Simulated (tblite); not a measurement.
# C6H8BClF2: the cost of one run

The runs use tblite 0.8.0 and PySCF 2.14.0, with density-fitted response routines of our own; the level of theory stands in each step. All values are computed, except where a source is named. Atoms are numbered from 0 throughout.

### 1 The molecule as given

18 atoms, charge 0, multiplicity 1; geometry from: force field or distance geometry start.

Bonds of the start (Å): C0–C1 1.33, C1–C2 1.50, C1–C3 1.51, C3–C4 1.49, C4–Cl5 1.77, C4–C6 1.36, C6–B7 1.57, B7–F8 1.44, B7–F9 1.44, C0–H10 1.08, C0–H11 1.10, C2–H12 1.13, C2–H13 1.12, C2–H14 1.11, C3–H15 1.12, C3–H16 1.12, C6–H17 1.08.

### 2 Geometry optimisation with GFN2-xTB

Job settings and geometry (Å):

```
{"job": {"kind": "relax", "xc": "GFN2-xTB", "basis": "xTB"}, "charge": 0, "multiplicity": 1}
C     -1.895500    -1.142900    -0.233800
C     -1.206200    -0.333300     0.570800
C     -1.790900     0.963700     1.034600
C      0.181000    -0.736300     1.027000
C      1.174200    -0.629700    -0.084800
Cl     1.813200    -2.126900    -0.775800
C      1.546500     0.593500    -0.540900
B      2.574600     0.869600    -1.699900
F      2.870400     2.227200    -2.068500
F      3.209800    -0.208700    -2.421400
H     -1.495900    -2.087700    -0.574600
H     -2.901900    -0.862300    -0.566700
H     -2.738600     0.777100     1.611700
H     -2.031400     1.596200     0.144600
H     -1.102400     1.539200     1.684000
H      0.146200    -1.788600     1.422800
H      0.522100    -0.111600     1.890100
H      1.116100     1.467500    -0.070800
```

On the command line:

```
OMP_NUM_THREADS=1 python probes_run.py task.json out
```

The driver reads the jobs from task.json and runs them one after another.

**Question.** How long does this first job take on 1 thread of Arm Neoverse N1, shared host, and how much memory does it need?

About 2.5 s, with a peak of 0.18 GiB.
